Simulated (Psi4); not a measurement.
**InCl (SMILES [Cl][In]) at HF/STO-3G**

Aim: the vertical singlet–triplet gap of InCl at HF/STO-3G, from 2 runs. 

The results are computed with Psi4 1.11.

2 further runs of the same task are left out: 2 set aside as unsound or not needed.

### 1 The system as given

InCl has 2 atoms, charge 0, and is taken as a singlet. As SMILES, `[Cl][In]`. The coordinates come from a PBE0-D4/def2-TZVP relaxation.

Bond lengths: Cl1–In2 2.414 Å.

### 2 Energy and forces at HF/STO-3G

Contents of clin.xyz:

```xyz
2
ClIn
Cl     0.000000     0.000000    -0.013930
In     0.000000     0.000000     2.399590
```

Contents of run.py:

```python
import numpy as np
from ase.calculators.psi4 import Psi4
from ase.io import read

atoms = read('clin.xyz')
calc = Psi4(atoms=atoms, method='hf', basis='STO-3G', memory='2200MB', num_threads=1, charge=0, multiplicity=1, label='psi4-calc', reference='rhf')
calc.psi4.set_options({'puream': True, 'e_convergence': 1e-09, 'd_convergence': 1e-08, 'scf_type': 'pk'})
atoms.calc = calc

forces = atoms.get_forces()
print(f'energy: {atoms.get_potential_energy():.6f} eV')
print('forces / eV A^-1')
print(np.round(forces, 5))
```

Launch:

```sh
$ python run.py
```

psi4-calc.dat (excerpt; [...] marks lines left out):

```text
[...]
  Running in c1 symmetry.
[...]
  Nuclear repulsion =  182.639719781940897
[...]
  Multiplicity = 1
[...]
  Nalpha       = 33
  Nbeta        = 33
[...]
    Number of basis functions: 36
[...]
   @RHF iter   1: -6137.42801572620374   -3.17984e+00   1.03627e-02 DIIS/ADIIS
[...]
   @RHF iter   9: -6137.51898393808551   -5.45697e-12   6.65907e-09 DIIS
[...]
    Orbital Energies [Eh]
    ---------------------
    Doubly Occupied:
       1A   -986.818630     2A   -145.958016     3A   -137.968148
       4A   -137.968148     5A   -137.967644     6A   -103.516274
       7A    -27.653879     8A    -24.670180     9A    -24.670180
      10A    -24.668323    11A    -16.537431    12A    -16.537431
      13A    -16.535604    14A    -16.535604    15A    -16.534548
      16A    -10.218260    17A     -7.660495    18A     -7.657648
      19A     -7.657648    20A     -4.217326    21A     -3.032556
      22A     -3.032556    23A     -3.024170    24A     -0.907027
      25A     -0.527979    26A     -0.527979    27A     -0.522008
      28A     -0.522008    29A     -0.520755    30A     -0.380466
      31A     -0.320459    32A     -0.320459    33A     -0.199386
[...]
  @RHF Final Energy: -6137.51898393808551
   => Energetics <=
    Nuclear Repulsion Energy =            182.6397197819408973
    One-Electron Energy =               -8868.7389584988050046
    Two-Electron Energy =                2548.5802547787789081
    Total Energy =                      -6137.5189839380855119
[...]
 Multipole Moments:
 ------------------------------------------------------------------------------------
     Multipole            Electronic (a.u.)      Nuclear  (a.u.)        Total (a.u.)
 ------------------------------------------------------------------------------------
 L = 1.  Multiply by 2.5417464519 to convert [e a0] to [Debye]
 Dipole X            :          0.0000000            0.0000000            0.0000000
 Dipole Y            :         -0.0000000            0.0000000           -0.0000000
 Dipole Z            :          8.7782317           -7.3003419            1.4778898
 Magnitude           :                                                    1.4778898
[...]
  -Total Gradient:
     Atom            X                  Y                   Z
    ------   -----------------  -----------------  -----------------
       1       -0.000000000000    -0.000000000000    -0.025290316724
       2        0.000000000000     0.000000000000     0.025290316324
[...]
```

Standard output:

```text
energy: -167010.398304 eV
forces / eV A^-1
[[ 0.       0.       1.30048]
 [-0.      -0.      -1.30048]]
```

Wall time 3.3 s (1 thread of Intel Xeon Platinum 8259CL at 2.50GHz (Skylake/Cascade Lake), shared host); peak memory 0.2 GiB.

### 3 The triplet at the same level

Contents of clin.py:

```python
import psi4

psi4.set_memory('2200 MB')
psi4.set_num_threads(1)
psi4.core.set_output_file('psi4.out', False)

molecule = psi4.geometry("""
0 3
Cl     0.000000     0.000000    -0.013930
In     0.000000     0.000000     2.399590
units angstrom
symmetry c1
""")

psi4.set_options({
    'basis': 'STO-3G',
    'reference': 'uhf',
    'puream': True,
    'e_convergence': 1e-09,
    'd_convergence': 1e-08,
    'scf_type': 'pk',
    'maxiter': 100,
})

energy_value, wavefunction = psi4.gradient('hf', return_wfn=True)
psi4.oeprop(wavefunction, 'DIPOLE', 'WIBERG_LOWDIN_INDICES', 'MULLIKEN_CHARGES', title='HF')
print('gradient / Eh bohr^-1')
print(energy_value.np.round(6))
print(f'energy = {wavefunction.energy():.10f} Eh')
for k, v in sorted(psi4.core.scalar_variables().items()):
    print(f'{k:45s} {v:18.10f}')
```

Launch:

```sh
$ python clin.py
```

psi4.out (excerpt; [...] marks lines left out):

```text
[...]
  Running in c1 symmetry.
[...]
  Nuclear repulsion =  182.639719781940897
[...]
  Multiplicity = 3
[...]
  Nalpha       = 34
  Nbeta        = 32
[...]
    Number of basis functions: 36
[...]
   @UHF iter   1: -6137.33836631593931   -3.09019e+00   1.01619e-02 DIIS/ADIIS
[...]
   @UHF iter  11: -6137.43623063133327   -3.63798e-12   7.17717e-09 DIIS
[...]
   @S^2 Observed:                2.001683922E+00
[...]
  @UHF Final Energy: -6137.43623063133327
   => Energetics <=
    Nuclear Repulsion Energy =            182.6397197819408973
    One-Electron Energy =               -8869.0335692945063784
    Two-Electron Energy =                2548.9576188812320652
    Total Energy =                      -6137.4362306313341833
  UHF NO Occupations:
  HONO-2 :   32  A 1.9993646
  HONO-1 :   33  A 1.0000000
[...]
  -Total Gradient:
     Atom            X                  Y                   Z
    ------   -----------------  -----------------  -----------------
       1        0.000000000000    -0.000000000000    -0.029987406412
       2       -0.000000000000     0.000000000000     0.029987406012
[...]
 Multipole Moments:
 ------------------------------------------------------------------------------------
     Multipole            Electronic (a.u.)      Nuclear  (a.u.)        Total (a.u.)
 ------------------------------------------------------------------------------------
 L = 1.  Multiply by 2.5417464519 to convert [e a0] to [Debye]
 Dipole X            :          0.0000000            0.0000000            0.0000000
 Dipole Y            :         -0.0000000            0.0000000           -0.0000000
 Dipole Z            :          9.3731971           -7.3003419            2.0728552
 Magnitude           :                                                    2.0728552
[...]
  Mulliken Charges: (a.u.)
   Center  Symbol    Alpha    Beta     Spin     Total
       1    CL     8.77569  8.71396  0.06173 -0.48965
       2    IN    25.22431 23.28604  1.93827  0.48965
   Total alpha = 34.00000, Total beta = 32.00000, Total charge = -0.00000
  Wiberg Bond Indices using Orthogonal Lowdin Orbitals:
  Total Bond Index:
  Irrep: 1 Size: 2 x 2
                 1                   2
[...]
```

On the terminal:

```text
gradient / Eh bohr^-1
[[ 0.       -0.       -0.029987]
 [-0.        0.        0.029987]]
energy = -6137.4362306313 Eh
CURRENT ENERGY                                  -6137.4362306313
CURRENT REFERENCE ENERGY                        -6137.4362306313
DD SOLVATION ENERGY                                 0.0000000000
HF KINETIC ENERGY                                6130.2640993661
HF POTENTIAL ENERGY                            -12267.7003299974
HF TOTAL ENERGY                                 -6137.4362306313
HF VIRIAL RATIO                                     2.0011699547
NUCLEAR REPULSION ENERGY                          182.6397197819
ONE-ELECTRON ENERGY                             -8869.0335692945
PCM POLARIZATION ENERGY                             0.0000000000
PE ENERGY                                           0.0000000000
SCF ITERATION ENERGY                            -6137.4362306313
SCF ITERATIONS                                     11.0000000000
SCF TOTAL ENERGY                                -6137.4362306313
TWO-ELECTRON ENERGY                              2548.9576188812
```

Run time: 2.8 s. Hardware: 1 thread of Intel Xeon Platinum 8259CL at 2.50GHz (Skylake/Cascade Lake), shared host; peak memory 0.2 GiB.

### 4 Results

Level: HF/STO-3G.

| quantity | value |
| --- | --- |
| singlet: total energy | -6137.51898 Eh |
| singlet: dipole moment | 3.76 D |
| singlet: HOMO energy | -5.43 eV |
| singlet: LUMO energy | 5.37 eV |
| singlet: HOMO–LUMO gap | 10.80 eV |
| singlet: largest force on an atom | 1.300 eV/Å |
| triplet: total energy | -6137.43623 Eh |
| triplet: dipole moment | 5.27 D |
| triplet: HOMO energy (highest over α and β) | -3.16 eV |
| triplet: LUMO energy (lowest over α and β) | 3.21 eV |
| triplet: ⟨S²⟩ | 2.002 |
| triplet: largest force on an atom | 1.542 eV/Å |
| vertical energy of the triplet above the singlet | 2.252 eV |

**Reading.** At this shape the triplet lies 2.25 eV (217 kJ/mol) above the singlet. The largest force (singlet) is 1.30 eV/Å: the shape isn't a stationary point for this species at this level. In a minimal basis such a difference can be off by several eV, whatever the method. Relativity is left out (singlet) although the molecule holds a heavy atom. Relativity is left out (triplet) although the molecule holds a heavy atom.
